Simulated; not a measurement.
# Cd: a trial structure relaxed, part 2 of 3

Aim: relax Cd from this start, C type (P6_3mc, No. 186), and see where it ends.

DFT PBE, scalar-relativistic, plane waves, PAW. Earlier steps stand in the parts before.

**4. The relaxation**


input.yaml

```yaml
crystal:
  lattice:
    - [3.5712042654, 0.0, 0.0]
    - [-1.7856021327, 3.0927536159, 0.0]
    - [0.0, 0.0, 8.8039549893]
  atoms:
    - { symbol: Cd, position: [0.0, 0.0, 0.5] }
    - { symbol: Cd, position: [0.0, 0.0, 0.0] }
    - { symbol: Cd, position: [0.3333333333, 0.6666666667, 0.75] }
    - { symbol: Cd, position: [0.6666666667, 0.3333333333, 0.25] }
basis:
  ecutwfc: 420
kpoints:
  mp_grid: { grid: [15, 15, 6] }
hamiltonian:
  xc: pbe
scf:
  occupations: { method: gaussian, width: 0.1 }
output:
  forces: true
  stress: true
  eigenvalues: true
relax:
  adjacent_minimum: "off"
  f_tol: 0.01
  max_steps: 80
  cell: { stress_tol: 0.05 }
```

Output:

```text
Warning: RAYON_NUM_THREADS=1 ignored (pool sized by the plan → 1); use --threads N
Engine: dft, x86_64-unknown-linux-gnu
Pseudopotentials: kind: paw
Pseudopotential: Cd, paw, valence charge 20, recommended cutoff 420 eV (normal), Cd.paw
Functional definition: PBE
  parameter kappa = 0.804
  parameter beta = 0.06672455060314922
  exchange = pbe_x(kappa = kappa, mu = beta*pi^2/3)
  correlation = pbe_c(beta = beta)
Crystal: 4 atoms, lattice volume = 97.238 Å³
Basis set: ecut = 420 eV, 1835 PW (Γ), exchange–correlation on 48×48×120 points (8 copies of the dense FFT grid, shifted against one another)
Bands: 48, of which v1, the nominal top of the filled ones, is band 40 counted from 1 (39 counted from 0)
Symmetry: 24 space group operations
Space group: P63/mmc (ITA 194), of the structure as read, at distance tolerance 4.6e-5 Å
k-points: 108 of 1350
Non-local potential: Cd, projectors of the file, l = 0: 3, l = 1: 2, l = 2: 2, l = 3: 1
PAW form: soft (Blöchl's): semilocal exchange-correlation on the pseudo side does not see the compensation charge
PAW one-centre angular grid: Cd, 590 points (default); XC on 64 Gauss nodes
Initial density: superposition of atomic densities (neutral atoms: chi_scale 0, normalization atom), corrected by the library's trained network
Initial wavefunctions: pseudopotential atomic-orbital guess
Functional: x = pbe(κ = 0.804, μ = 0.2195149727645171), c = pbe(β = 0.06672455060314922)
SCF iter   1: F=—  HF=-33017.590623 eV  |F-HF|=—  |Δ(HF+E_count)|=         —  Δρ=1.04e-3  dr2=1.13e-3  ethr=1.77e-3  ⟨swp⟩=6.4  Hψ=17942  notcnv=0  defer=36
preconditioner: auto → Kerker (q_TF=auto, 2.641 Å⁻¹)  [metal: Δε(μ)=0.018 eV  Ē_g=12.332 eV  σ=0.100 eV  W_gap=0.10  n_scr=36 (ndim 8)  ℏωp=26.1 eV  f_vac=0.000  D(μ)=1.46/eV (n_scr^D=4)]
SCF iter   2: F=—  HF=-33017.591469 eV  |F-HF|=—  |Δ(HF+E_count)|=   8.46e-4  Δρ=5.54e-4  dr2=3.32e-4  ethr=1.41e-6  ⟨swp⟩=2.2  Hψ=8509  notcnv=0  defer=42
SCF iter   3: F=—  HF=-33017.591550 eV  |F-HF|=—  |Δ(HF+E_count)|=   8.14e-5  Δρ=1.81e-4  dr2=4.68e-5  ethr=4.15e-7  ⟨swp⟩=2.7  Hψ=7266  notcnv=0  defer=42
SCF iter   4: F=—  HF=-33017.591591 eV  |F-HF|=—  |Δ(HF+E_count)|=   4.14e-5  Δρ=4.58e-5  dr2=3.29e-6  ethr=5.85e-8  ⟨swp⟩=2.0  Hψ=7423  notcnv=0  defer=42
SCF iter   5: F=—  HF=-33017.591591 eV  |F-HF|=—  |Δ(HF+E_count)|=   3.66e-7  Δρ=1.48e-5  dr2=3.30e-7  ethr=4.12e-9  ⟨swp⟩=2.4  Hψ=7329  notcnv=0  defer=42
SCF iter   6: F=-33017.591591 eV  HF=-33017.591591 eV  |F-HF|=5.52e-9  |Δ(HF+E_count)|=   3.22e-8  Δρ=4.24e-6  dr2=1.72e-8  ethr=1.25e-10  ⟨swp⟩=8.0  Hψ=19252  notcnv=0
SCF 1 converged in 6 iterations: F = -33017.591591 eV  dr2 = 1.72e-8
relax step   1: F+E_penalty+E_count = -33017.59159091 eV  Δ(F+E_penalty+E_count) = +0.000e0 eV  max|allowed force component| = 1.850e-17 eV/Å  Δτ_max = 0.0000 Å  P = +0.072 GPa  Ω = 97.238 Å³  (6 SCF iters, dr2 threshold 1.00e-7 eV, accepted)
Crystal: 4 atoms, lattice volume = 96.710 Å³
Basis set: ecut = 420 eV, 1861 PW (Γ), exchange–correlation on 48×48×120 points (8 copies of the dense FFT grid, shifted against one another)
Initial density: handed on by an earlier stage of this run
Initial wavefunctions: those handed on with the density
iter 1 solved again at ethr=1.18e-6 eV; its pass at ethr=3.10e-3 eV (dr2=9.41e-4 eV) is discarded
SCF iter   1: F=—  HF=-33017.650634 eV  |F-HF|=—  |Δ(HF+E_count)|=         —  Δρ=1.04e-3  dr2=7.85e-4  ethr=1.18e-6  ⟨swp⟩=2.2  Hψ=27021  notcnv=0
preconditioner: auto → Kerker (q_TF=auto, 2.643 Å⁻¹)  [metal: Δε(μ)=0.007 eV  Ē_g=12.336 eV  σ=0.100 eV  W_gap=0.04  n_scr=36 (ndim 8)  ℏωp=26.2 eV  f_vac=0.000  D(μ)=1.91/eV (n_scr^D=4)]
SCF iter   2: F=—  HF=-33017.650750 eV  |F-HF|=—  |Δ(HF+E_count)|=   1.16e-4  Δρ=7.00e-4  dr2=3.82e-4  ethr=9.81e-7  ⟨swp⟩=1.0  Hψ=5184  notcnv=0
SCF iter   3: F=—  HF=-33017.650879 eV  |F-HF|=—  |Δ(HF+E_count)|=   1.29e-4  Δρ=1.08e-4  dr2=1.00e-5  ethr=4.78e-7  ⟨swp⟩=2.0  Hψ=5624  notcnv=0
SCF iter   4: F=—  HF=-33017.650881 eV  |F-HF|=—  |Δ(HF+E_count)|=   1.40e-6  Δρ=4.43e-5  dr2=1.69e-6  ethr=1.25e-8  ⟨swp⟩=2.3  Hψ=8143  notcnv=0
SCF iter   5: F=-33017.650881 eV  HF=-33017.650881 eV  |F-HF|=1.57e-8  |Δ(HF+E_count)|=   7.89e-7  Δρ=9.68e-6  dr2=1.29e-7  ethr=5.00e-10  ⟨swp⟩=5.4  Hψ=18385  notcnv=0
SCF 2 converged in 5 iterations: F = -33017.650881 eV  dr2 = 1.29e-7
relax step   2: F+E_penalty+E_count = -33017.65088147 eV  Δ(F+E_penalty+E_count) = -5.929e-2 eV  max|allowed force component| = 6.823e-17 eV/Å  Δτ_max = 0.0000 Å  P = -0.454 GPa  Ω = 96.710 Å³  energy of the carried Pulay correction = +2.085e-4 eV  (5 SCF iters, dr2 threshold 4.00e-7 eV, accepted)
Crystal: 4 atoms, lattice volume = 90.683 Å³
Basis set: ecut = 420 eV, 1783 PW (Γ), exchange–correlation on 48×48×120 points (8 copies of the dense FFT grid, shifted against one another)
iter 1 solved again at ethr=9.88e-6 eV; its pass at ethr=3.10e-3 eV (dr2=7.90e-3 eV) is discarded
SCF iter   1: F=—  HF=-33017.738466 eV  |F-HF|=—  |Δ(HF+E_count)|=         —  Δρ=2.85e-3  dr2=7.93e-3  ethr=9.88e-6  ⟨swp⟩=2.0  Hψ=27231  notcnv=0
preconditioner: auto → Kerker (q_TF=auto, 2.672 Å⁻¹)  [metal: Δε(μ)=0.016 eV  Ē_g=12.634 eV  σ=0.100 eV  W_gap=0.09  n_scr=38 (ndim 8)  ℏωp=27.0 eV  f_vac=0.000  D(μ)=1.43/eV (n_scr^D=4)]
SCF iter   2: F=—  HF=-33017.737337 eV  |F-HF|=—  |Δ(HF+E_count)|=   1.13e-3  Δρ=1.59e-3  dr2=2.49e-3  ethr=9.88e-6  ⟨swp⟩=2.1  Hψ=7349  notcnv=0
SCF iter   3: F=—  HF=-33017.737226 eV  |F-HF|=—  |Δ(HF+E_count)|=   1.11e-4  Δρ=5.09e-4  dr2=2.57e-4  ethr=3.11e-6  ⟨swp⟩=2.2  Hψ=7562  notcnv=0
SCF iter   4: F=—  HF=-33017.737575 eV  |F-HF|=—  |Δ(HF+E_count)|=   3.49e-4  Δρ=1.21e-4  dr2=9.67e-6  ethr=3.22e-7  ⟨swp⟩=2.0  Hψ=7540  notcnv=0
SCF iter   5: F=—  HF=-33017.737578 eV  |F-HF|=—  |Δ(HF+E_count)|=   2.91e-6  Δρ=2.92e-5  dr2=8.63e-7  ethr=1.21e-8  ⟨swp⟩=2.0  Hψ=7783  notcnv=0
SCF iter   6: F=-33017.737578 eV  HF=-33017.737578 eV  |F-HF|=1.17e-9  |Δ(HF+E_count)|=   2.63e-7  Δρ=6.52e-6  dr2=4.62e-8  ethr=5.00e-10  ⟨swp⟩=5.2  Hψ=18214  notcnv=0
SCF 3 converged in 6 iterations: F = -33017.737578 eV  dr2 = 4.62e-8
relax step   3: F+E_penalty+E_count = -33017.73757837 eV  Δ(F+E_penalty+E_count) = -8.670e-2 eV  max|allowed force component| = 9.252e-18 eV/Å  Δτ_max = 0.0000 Å  P = +0.907 GPa  Ω = 90.683 Å³  energy of the carried Pulay correction = +2.547e-3 eV  (6 SCF iters, dr2 threshold 4.00e-7 eV, accepted)
[... 10 lines left out ...]
relax step   4: F+E_penalty+E_count = -33017.75380943 eV  Δ(F+E_penalty+E_count) = -1.623e-2 eV  max|allowed force component| = 1.272e-16 eV/Å  Δτ_max = 0.0000 Å  P = +0.210 GPa  Ω = 90.669 Å³  energy of the carried Pulay correction = +2.575e-3 eV  (5 SCF iters, dr2 threshold 4.00e-7 eV, accepted)
[... 9 lines left out ...]
relax step   5: F+E_penalty+E_count = -33017.75469296 eV  Δ(F+E_penalty+E_count) = -8.835e-4 eV  max|allowed force component| = 3.469e-17 eV/Å  Δτ_max = 0.0000 Å  P = -0.046 GPa  Ω = 91.370 Å³  energy of the carried Pulay correction = +2.291e-3 eV  (4 SCF iters, dr2 threshold 2.49e-7 eV, accepted)
[... 8 lines left out ...]
relax step   6: F+E_penalty+E_count = -33017.75476510 eV  Δ(F+E_penalty+E_count) = -7.214e-5 eV  max|allowed force component| = 1.850e-17 eV/Å  Δτ_max = 0.0000 Å  P = -0.005 GPa  Ω = 91.321 Å³  energy of the carried Pulay correction = +2.310e-3 eV  (4 SCF iters, dr2 threshold 2.77e-8 eV, accepted)
[... 10 lines left out ...]
relax step   7: F+E_penalty+E_count = -33017.75409106 eV  Δ(F+E_penalty+E_count) = +6.740e-4 eV  max|allowed force component| = 5.551e-17 eV/Å  Δτ_max = 0.0000 Å  P = +0.023 GPa  Ω = 91.321 Å³  stress off target by 1.29e-1 GPa  SCF on the basis re-selected at this cell (its energy is not comparable with the rows above)  (6 SCF iters)
[... 9 lines left out ...]
relax step   8: F+E_penalty+E_count = -33017.75428188 eV  Δ(F+E_penalty+E_count) = -1.908e-4 eV  max|allowed force component| = 9.252e-17 eV/Å  Δτ_max = 0.0000 Å  P = +0.011 GPa  Ω = 91.291 Å³  energy of the carried Pulay correction = +1.094e-5 eV  (4 SCF iters, dr2 threshold 4.15e-8 eV, accepted)
[... 11 lines left out ...]
relax step   9: F+E_penalty+E_count = -33017.75431873 eV  Δ(F+E_penalty+E_count) = -3.685e-5 eV  max|allowed force component| = 1.156e-17 eV/Å  Δτ_max = 0.0000 Å  P = +0.003 GPa  Ω = 91.283 Å³  energy of the carried Pulay correction = +1.378e-5 eV  (7 SCF iters, accepted)
iter 1 solved again at ethr=1.73e-9 eV; its pass at ethr=3.10e-3 eV (dr2=1.39e-6 eV) is discarded
SCF iter   1: F=—  HF=-33017.754272 eV  |F-HF|=—  |Δ(HF+E_count)|=         —  Δρ=1.21e-5  dr2=2.20e-8  ethr=1.73e-9  ⟨swp⟩=4.0  Hψ=31479  notcnv=0
SCF iter   2: F=—  HF=-33017.754300 eV  |F-HF|=—  |Δ(HF+E_count)|=   2.77e-5  Δρ=6.52e-6  dr2=6.31e-9  ethr=2.75e-11  ⟨swp⟩=2.3  Hψ=8012  notcnv=0
SCF iter   3: F=-33017.754300 eV  HF=-33017.754300 eV  |F-HF|=7.28e-12  |Δ(HF+E_count)|=   1.04e-8  Δρ=3.26e-7  dr2=3.79e-11  ethr=1.00e-12  ⟨swp⟩=4.1  Hψ=23777  notcnv=0
SCF 10 converged in 3 iterations: F = -33017.754300 eV  dr2 = 3.79e-11
relax step  10: F+E_penalty+E_count = -33017.75430010 eV  Δ(F+E_penalty+E_count) = +1.863e-5 eV  max|allowed force component| = 9.252e-18 eV/Å  Δτ_max = 0.0000 Å  P = +0.003 GPa  Ω = 91.283 Å³  stress off target by 1.30e-2 GPa  SCF on the basis re-selected at this cell (its energy is not comparable with the rows above)  (3 SCF iters)
basis re-selected at this cell: Δ(F+E_penalty+E_count) = +1.863e-5 eV, ΔP = -0.000 GPa vs the last step (what re-selecting the basis moved, of the pressure what is left beyond the Pulay correction that the steps carried, after the strain that the cell walked since its last selection, with what the two solves' SCF thresholds leave and, on support functions, any second-order correction that the steps lacked; it is no measure of the basis error at this ecutwfc). This SCF's stress stands 1.30e-2 GPa from its target on what of the cell is left free (relax.cell.stress_tol is 5.00e-2 GPa) and its largest allowed force component is 9.25e-18 eV/Å (relax.f_tol is 1.00e-2 eV/Å): within both
SCF converged after 3 iterations
Free energy (F): -33017.754300 eV
Harris-Foulkes:  -33017.754300 eV  (|F-HF|=7.28e-12)
Internal energy: -33017.746838 eV  (E = F + TS)
E sigma→0 (E₀):  -33017.750569 eV
Entropy (-TS):   -0.007462 eV (-1.866 meV/atom)
Fermi energy:    13.674815 eV
--- Per-component energies (eV) ---
  E_band       = -1648.093198
  E_kinetic    = 2018.423580
  E_local      = -12063.247427  (includes V_loc(G=0)·N_el)
  E_nonlocal   = 128.551638
  E_hartree    = 5655.124680
  E_xc         = -707.863398
  E_vxc        = -887.777471  (∫ρ·V_xc dr)
  E_paw        = -16328.785983  (= ΣΔE_a)
  E_vpaw       = -2154.292210  (= ΣTr[D̂ρ^β])
  E_aug_tail   = 0.000053  (compensation charges beyond the density's cutoff)
  E_ewald      = -11719.949981
  E_smearing   = -0.007462  (= −TS)
  E_closure    = 0.000000  (closes the sum)
  Σ components = -33017.754300   (vs F -33017.754300, Δ=0.00e0)
--- Forces (eV/Å), atoms counted from 1 ---
  atom   1  Cd     0.00000000    -0.00000000     0.00000000
  atom   2  Cd     0.00000000     0.00000000    -0.00000000
  atom   3  Cd    -0.00000000     0.00000000     0.00000000
  atom   4  Cd     0.00000000    -0.00000000     0.00000000
  max |Σ_I F_I| component: 9.25e-18 eV/Å
--- Stress (GPa, compression-positive) ---
       -0.001574       0.000000       0.000000
        0.000000      -0.001574       0.000000
        0.000000       0.000000       0.012976
  P = ⅓ Tr σ = 0.0033 GPa (0.033 kbar)
--- Band table (eV; the first three rows and the last of 108) ---
  k-point 0: bands = ["-89.3014", "-89.3013", "-89.2803", "-89.2801", "-50.3639", "-50.3518", "-50.3457", "-50.3457", "-50.3451", "-50.3451", "-50.3352", "-50.3230", "-50.3215", "-50.3215", "-50.3209", "-50.3209", "4.1571", "4.4595", "4.4849", "4.5191", "4.5191", "4.5459", "4.5459", "4.6916", "4.6916", "4.7195", "4.7252", "4.7252", "4.8933", "4.8933", "5.0067", "5.0067", "5.1730", "5.1785", "5.1785", "5.3695", "5.3695", "6.9835", "7.0014", "11.9133", "13.2382", "21.2073", "21.2100", "24.4429", "24.4429", "25.4124", "25.5616", "25.5616"]
  k-point 1: bands = ["-89.3014", "-89.3013", "-89.2802", "-89.2802", "-50.3633", "-50.3531", "-50.3457", "-50.3457", "-50.3452", "-50.3452", "-50.3339", "-50.3236", "-50.3214", "-50.3214", "-50.3209", "-50.3209", "4.1677", "4.3895", "4.5289", "4.5289", "4.5525", "4.5525", "4.5541", "4.6763", "4.6763", "4.7048", "4.7048", "4.7215", "4.9088", "4.9088", "5.0081", "5.0081", "5.1920", "5.1920", "5.2128", "5.3583", "5.3583", "6.4180", "7.6688", "11.2463", "13.9911", "19.6116", "22.8546", "24.4831", "24.4831", "25.3246", "25.3246", "25.4378"]
  k-point 2: bands = ["-89.3014", "-89.3013", "-89.2802", "-89.2802", "-50.3616", "-50.3560", "-50.3456", "-50.3456", "-50.3453", "-50.3453", "-50.3310", "-50.3253", "-50.3213", "-50.3213", "-50.3210", "-50.3210", "4.1989", "4.3137", "4.5570", "4.5570", "4.5713", "4.5713", "4.6264", "4.6428", "4.6428", "4.6582", "4.6582", "4.7145", "4.9426", "4.9426", "5.0008", "5.0008", "5.2302", "5.2302", "5.3267", "5.3267", "5.3460", "5.9494", "8.4431", "10.2575", "15.2375", "18.0762", "24.5290", "24.6014", "24.6014", "25.0385", "25.0385", "25.5091"]
  k-point 107: bands = ["-89.3003", "-89.3003", "-89.2793", "-89.2793", "-50.3582", "-50.3582", "-50.3568", "-50.3568", "-50.3525", "-50.3525", "-50.3319", "-50.3319", "-50.3309", "-50.3309", "-50.3282", "-50.3282", "4.1894", "4.1894", "4.3724", "4.3724", "4.5579", "4.5579", "4.6498", "4.6498", "4.7553", "4.7553", "4.7578", "4.7578", "4.9959", "4.9959", "5.1026", "5.1026", "5.2924", "5.2924", "5.3690", "5.3690", "12.7169", "12.7169", "12.8899", "12.8899", "13.4302", "13.4302", "16.1871", "16.1871", "16.4020", "16.4020", "17.1897", "17.1897"]
--- Relaxed structure (8 steps of the walk, 8 accepted, 2 SCFs on fresh bases) ---
  F+E_penalty+E_count = -33017.75430010 eV   max|allowed force component| = 9.252e-18 eV/Å   (the final SCF, on the basis selected at the relaxed cell)
  cell:  # Å, volume = 91.2833 Å³
    - [3.2715105242813745, -2.492822278847584e-35, 0.0]
    - [-1.6357552621406872, 2.8332112227758177, 0.0]
    - [0.0, 0.0, 9.848364326606278]
  atoms:
    - { symbol: Cd, position: [-1.2641941894192396e-33, 9.730052606243628e-35, 0.4999999999999999] }
    - { symbol: Cd, position: [-1.2144112613961116e-33, 1.0248988745243289e-34, 7.299032982682368e-36] }
    - { symbol: Cd, position: [0.33333333333333326, 0.6666666666666666, 0.7499999999999998] }
    - { symbol: Cd, position: [0.6666666666666667, 0.33333333333333326, 0.24999999999999994] }
```

Wall time 2.1 min (1 thread of an x86-64 CPU, shared host); peak memory 0.71 GiB.

Relaxation path:

```csv
step,E - E(step 1) (eV/cell),largest force component (eV/Å),pressure (GPa),volume (Å³)
1,0.0000,0.0000,0.07,97.24
2,-0.0593,0.0000,-0.45,96.71
3,-0.1460,0.0000,0.91,90.68
4,-0.1622,0.0000,0.21,90.67
5,-0.1631,0.0000,-0.05,91.37
6,-0.1632,0.0000,-0.01,91.32
7,-0.1625,0.0000,0.02,91.32
8,-0.1627,0.0000,0.01,91.29
9,-0.1627,0.0000,0.00,91.28
10,-0.1627,0.0000,0.00,91.28
```

Step 1 is the start. Steps 7, 10 each repeat the geometry before them on a plane-wave basis chosen anew, so the energy can jump there without any move.

|  | before | after | change |
| --- | --- | --- | --- |
| a (Å) | 3.571 | 3.272 | -8.4 % |
| b (Å) | 3.571 | 3.272 | -8.4 % |
| c (Å) | 8.804 | 9.848 | +11.9 % |
| volume (Å³/atom) | 24.31 | 22.82 | -6.1 % |
| shortest distance (Å) | 3.016 | 3.103 | +2.9 % |
| space group (0.01 Å) | P6_3/mmc | P6_3/mmc | same |

The run keeps the 24 symmetry operations of the start, so it could not have lowered the symmetry.

[end of part 2 of 3]
